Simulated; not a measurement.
# LiSm: what a guessed cell relaxes into, part 2 of 2

The task: take a trial cell of LiSm to zero force and stress.

DFT PBE, scalar-relativistic, plane waves, PAW; 4f electrons in the core of a trivalent norm-conserving potential.

## 4. Full relaxation

The end of the coarse run is made exact in the group found at a tolerance of 0.06 Å and reduced to its primitive cell.

Contents of input.yaml:

```yaml
crystal:
  lattice:
    - [3.75674777, 0.0, 0.0]
    - [0.0, 3.75674777, 0.0]
    - [0.0, 0.0, 3.75674777]
  atoms:
    - { symbol: Li, position: [0.5, 0.5, 0.5] }
    - { symbol: Sm, position: [0.0, 0.0, 0.0] }
basis:
  ecutwfc: 690
kpoints:
  mp_grid: { grid: [14, 14, 14] }
hamiltonian:
  xc: pbe
  pseudopotentials:
    kind: paw
    paw: { Sm: "pseudopotentials/pbe/nc/lanthanide_3plus/Sm.nc.paw" }
scf:
  occupations: { method: gaussian, width: 0.1 }
output:
  forces: true
  stress: true
  eigenvalues: true
  write_density: true
  write_potential: true
  elf: true
  volumetric_format: npy
relax:
  adjacent_minimum: "off"
  f_tol: 0.01
  max_steps: 80
  cell: { stress_tol: 0.05 }
```

Launch:

```console
> dft run input.yaml --threads 1 --pin off --max-ram 2560MiB --backend cpu --events-out ev --progress --plain --runs-dir out
```

Output, cut to the lines that bear on the results:

```text
Warning: RAYON_NUM_THREADS=1 ignored (pool sized by the plan → 1); use --threads N
Sm: read from a norm-conserving record beside PAW files; such a site has no one-centre terms, and under a hybrid no exact exchange with its core (scaled_semilocal), whatever hamiltonian.pseudopotentials.frozen_core_exchange says
[...]
Pseudopotentials: kind: paw
Pseudopotential: Li, paw, valence charge 3, recommended cutoff 420 eV (normal), Li.paw
Pseudopotential: Sm, nc, valence charge 11, recommended cutoff 680.284656 eV (normal), <dir>
Functional definition: PBE
[...]
Crystal: 2 atoms, lattice volume = 53.020 Å³
Basis set: ecut = 690 eV, 2109 PW (Γ), exchange–correlation on 72×72×72 points (8 copies of the dense FFT grid, shifted against one another)
Bands: 11, of which v1, the nominal top of the filled ones, is band 7 counted from 1 (6 counted from 0)
Symmetry: 48 space group operations
[...]
--- Stress (GPa, compression-positive) ---
       -0.019056      -0.000000       0.000000
       -0.000000      -0.019056       0.000000
        0.000000       0.000000      -0.019056
  P = ⅓ Tr σ = -0.0191 GPa (-0.191 kbar)
--- Band table (eV; the first three rows and the last of 120) ---
  k-point 0: bands = ["-38.5940", "-34.4996", "-13.7193", "-13.7193", "-13.7193", "2.9358", "6.6623", "6.6623", "10.9045", "10.9045", "10.9045"]
[...]
--- Relaxed structure (2 steps of the walk, 2 accepted, 1 SCFs on fresh bases) ---
  F+E_penalty+E_count = -1294.61673288 eV   max|allowed force component| = 8.012e-31 eV/Å   (the final SCF, on the basis selected at the relaxed cell)
  cell:  # Å, volume = 53.7471 Å³
    - [3.7738528001388634, -1.4043239177823594e-34, 1.9259299443872356e-34]
    - [-1.4043239177823594e-34, 3.7738528001388634, 3.209883240645393e-35]
    - [1.9259299443872356e-34, 3.209883240645393e-35, 3.7738528001388634]
  atoms:
    - { symbol: Li, position: [0.5, 0.5, 0.5] }
    - { symbol: Sm, position: [1.2389255238543258e-34, -9.185137504437242e-35, 1.708862791523208e-35] }
```

It took 33 s on 1 thread of Arm Neoverse V1, shared host; peak memory 0.43 GiB.

The steps of the relaxation:

```csv
step,E - E(step 1) (eV/cell),largest force component (eV/Å),pressure (GPa),volume (Å³)
1,0.0000,0.0000,0.37,53.02
2,-0.0008,0.0000,-0.02,53.75
3,-0.0008,0.0000,-0.02,53.75
```

Step 1 is the start. Step 3 repeats the geometry before it on a plane-wave basis chosen anew for that cell, so its energy need not be comparable with the rows above.

|  | before | after | change |
| --- | --- | --- | --- |
| a (Å) | 3.757 | 3.774 | +0.5 % |
| b (Å) | 3.757 | 3.774 | +0.5 % |
| c (Å) | 3.757 | 3.774 | +0.5 % |
| volume (Å³/atom) | 26.51 | 26.87 | +1.4 % |
| shortest distance (Å) | 3.253 | 3.268 | +0.5 % |
| space group (0.01 Å) | Pm-3m | Pm-3m | same |

The run keeps the 48 symmetry operations of the start, so it could not have lowered the symmetry.

Density in a lattice plane of the grid's cell (edges 3.77 and 3.77 Å, at 0.500 of the third edge), which holds Li.

Values in e/Å³, 12 rows by 12 columns:
```
0.08 0.08 0.08 0.08 0.08 0.08 0.08 0.08 0.08 0.08 0.08 0.08
0.08 0.08 0.08 0.08 0.08 0.07 0.07 0.07 0.08 0.08 0.08 0.08
0.08 0.08 0.08 0.07 0.07 0.07 0.07 0.07 0.07 0.07 0.08 0.08
0.08 0.08 0.08 0.07 0.08 0.18 0.36 0.18 0.08 0.07 0.08 0.08
0.08 0.08 0.07 0.07 0.18 1.65 3.64 1.65 0.18 0.07 0.07 0.08
0.08 0.08 0.07 0.07 0.36 3.64 7.53 3.64 0.36 0.07 0.07 0.08
0.08 0.08 0.07 0.07 0.18 1.65 3.64 1.65 0.18 0.07 0.07 0.08
0.08 0.08 0.08 0.07 0.08 0.18 0.36 0.18 0.08 0.07 0.08 0.08
0.08 0.08 0.08 0.07 0.07 0.07 0.07 0.07 0.07 0.07 0.08 0.08
0.08 0.08 0.08 0.08 0.08 0.07 0.07 0.07 0.08 0.08 0.08 0.08
0.08 0.08 0.08 0.08 0.08 0.08 0.08 0.08 0.08 0.08 0.08 0.08
0.08 0.08 0.08 0.08 0.08 0.08 0.08 0.08 0.08 0.08 0.08 0.08
```
Columns run along the first of these edges and rows up along the second, over one cell in 12 and 12 even steps from the bottom left corner. Atoms in the plane (fractional): Li at (0.50, 0.50).

ELF in the same plane.

Values, 12 rows by 12 columns:
```
0.17 0.21 0.31 0.47 0.61 0.69 0.71 0.69 0.61 0.47 0.31 0.21
0.28 0.31 0.39 0.49 0.55 0.56 0.56 0.56 0.55 0.49 0.39 0.31
0.45 0.47 0.49 0.46 0.30 0.14 0.12 0.14 0.30 0.46 0.49 0.47
0.62 0.61 0.55 0.30 0.06 0.07 0.15 0.07 0.06 0.30 0.55 0.61
0.72 0.69 0.56 0.14 0.07 0.67 0.94 0.67 0.07 0.14 0.56 0.69
0.73 0.71 0.56 0.12 0.15 0.94 0.98 0.94 0.15 0.12 0.56 0.71
0.72 0.69 0.56 0.14 0.07 0.67 0.94 0.67 0.07 0.14 0.56 0.69
0.62 0.61 0.55 0.30 0.06 0.07 0.15 0.07 0.06 0.30 0.55 0.61
0.45 0.47 0.49 0.46 0.30 0.14 0.12 0.14 0.30 0.46 0.49 0.47
0.28 0.31 0.39 0.49 0.55 0.56 0.56 0.56 0.55 0.49 0.39 0.31
0.17 0.21 0.31 0.47 0.61 0.69 0.71 0.69 0.61 0.47 0.31 0.21
0.14 0.17 0.28 0.45 0.62 0.72 0.73 0.72 0.62 0.45 0.28 0.17
```
Columns run along the first of these edges and rows up along the second, over one cell in 12 and 12 even steps from the bottom left corner. Atoms in the plane (fractional): Li at (0.50, 0.50).

Both are smooth fields of the valence electrons: close to the nuclei they are not physical.

Outside the cores ELF peaks at 0.76 beside Li, off the lines to its neighbours, 1.7 Å from Li.

## 5. Changed: occupations.method methfessel_paxton, occupations.width 0.3, mixing.algorithm broyden, mixing.beta 0.2, ecutwfc left out

Contents of input.yaml:

```yaml
crystal:
  lattice:
    - [3.7738528001, 0.0, 0.0]
    - [0.0, 3.7738528001, 0.0]
    - [0.0, 0.0, 3.7738528001]
  atoms:
    - { symbol: Li, position: [0.5, 0.5, 0.5] }
    - { symbol: Sm, position: [0.0, 0.0, 0.0] }
kpoints:
  mp_grid: { grid: [14, 14, 14] }
hamiltonian:
  xc: pbe
  pseudopotentials:
    kind: paw
    paw: { Sm: "pseudopotentials/pbe/nc/lanthanide_3plus/Sm.nc.paw" }
scf:
  occupations: { method: methfessel_paxton, width: 0.3 }
  mixing: { algorithm: broyden, beta: 0.2 }
output:
  forces: true
  eigenvalues: true
  stress: true
```

Launch:

```console
> dft run input.yaml --threads 1 --pin off --max-ram 2560MiB --backend cpu --events-out ev --progress --plain --runs-dir out
```

Output, cut to the lines that bear on the results:

```text
Warning: RAYON_NUM_THREADS=1 ignored (pool sized by the plan → 1); use --threads N
Sm: read from a norm-conserving record beside PAW files; such a site has no one-centre terms, and under a hybrid no exact exchange with its core (scaled_semilocal), whatever hamiltonian.pseudopotentials.frozen_core_exchange says
[...]
[... 4 set-up lines as earlier in the session ...]
[...]
Crystal: 2 atoms, lattice volume = 53.747 Å³
Basis set: ecut = 680.284656 eV, 2109 PW (Γ), exchange–correlation on 72×72×72 points (8 copies of the dense FFT grid, shifted against one another)
Bands: 11, of which v1, the nominal top of the filled ones, is band 7 counted from 1 (6 counted from 0)
[... 1 set-up line as earlier in the session ...]
[...]
SCF converged after 9 iterations
Stability not checked: this state was not tested for a lower state beside it, because cold or Methfessel-Paxton smearing, or corrected tetrahedra, fill the levels in a way that the test cannot read (fill_not_monotonic; see scf.lower_state_search)
Free energy (F): -1294.613124 eV
[...]
E sigma→0 (E₀):  -1294.611032 eV
Entropy (-TS):   -0.008371 eV (-4.186 meV/atom)
Fermi energy:    6.914482 eV
[...]
--- Forces (eV/Å), atoms counted from 1 ---
  atom   1  Li     0.00000000     0.00000000     0.00000000
  atom   2  Sm    -0.00000000    -0.00000000    -0.00000000
[...]
--- Stress (GPa, compression-positive) ---
       -0.045217       0.000000       0.000000
        0.000000      -0.045217       0.000000
        0.000000       0.000000      -0.045217
  P = ⅓ Tr σ = -0.0452 GPa (-0.452 kbar)
--- Band table (eV; the first three rows and the last of 120) ---
  k-point 0: bands = ["-38.5950", "-34.4992", "-13.7189", "-13.7189", "-13.7189", "2.9358", "6.6627", "6.6627", "10.9048", "10.9048", "10.9048"]
[...]
```

Run time: 10 s. Hardware: 1 thread of Arm Neoverse V1, shared host; peak memory 0.39 GiB.

| run | ending | energy change | pressure (GPa) | gap (eV) | force (eV/Å) | cycles | time |
| --- | --- | --- | --- | --- | --- | --- | --- |
| step 4 | converged | 0 | 0.0 | 0.00 | 0.00 | - | 33 s |
| variant | converged | -1.2 meV/atom (σ→0) | 0.0 | 0.00 | 0.00 | 9 | 10 s |

Changing the smearing, mixing and cutoff moves the energy by -1.2 meV/atom (σ→0 values). Mixing only sets the path, so the shift comes from the other change. More than one kind of setting changed, and this run alone doesn't tell their shares apart.

## 6. What came out

The summary covers parts 1 to 2. Changes of volume or cell count from the first structure of part 1.

```
                              quantity                                                                      value
symmetry at the end (tolerance 0.05 Å)                                                space group Pm-3m (No. 221)
                     conventional cell  a = 3.774 Å, b = 3.774 Å, c = 3.774 Å, α = 90.00°, β = 90.00°, γ = 90.00°
                                volume                                                              26.87 Å³/atom
              energy over the elements                                                              +0.15 eV/atom
                       gap on the mesh                                                               none (metal)
```

The space group Pm-3m (No. 221) is kept, and the volume per atom grows by 64.0 % from the first guess. The formation energy is positive, so the separate elements lie lower. No finished test with a distortion of lower symmetry is shown, so the end may be a saddle point. The runs treat Sm without spin-orbit coupling. The lanthanide's 4f electrons sit in the core of its potential, so it is trivalent by construction and shows no f bands or moments.

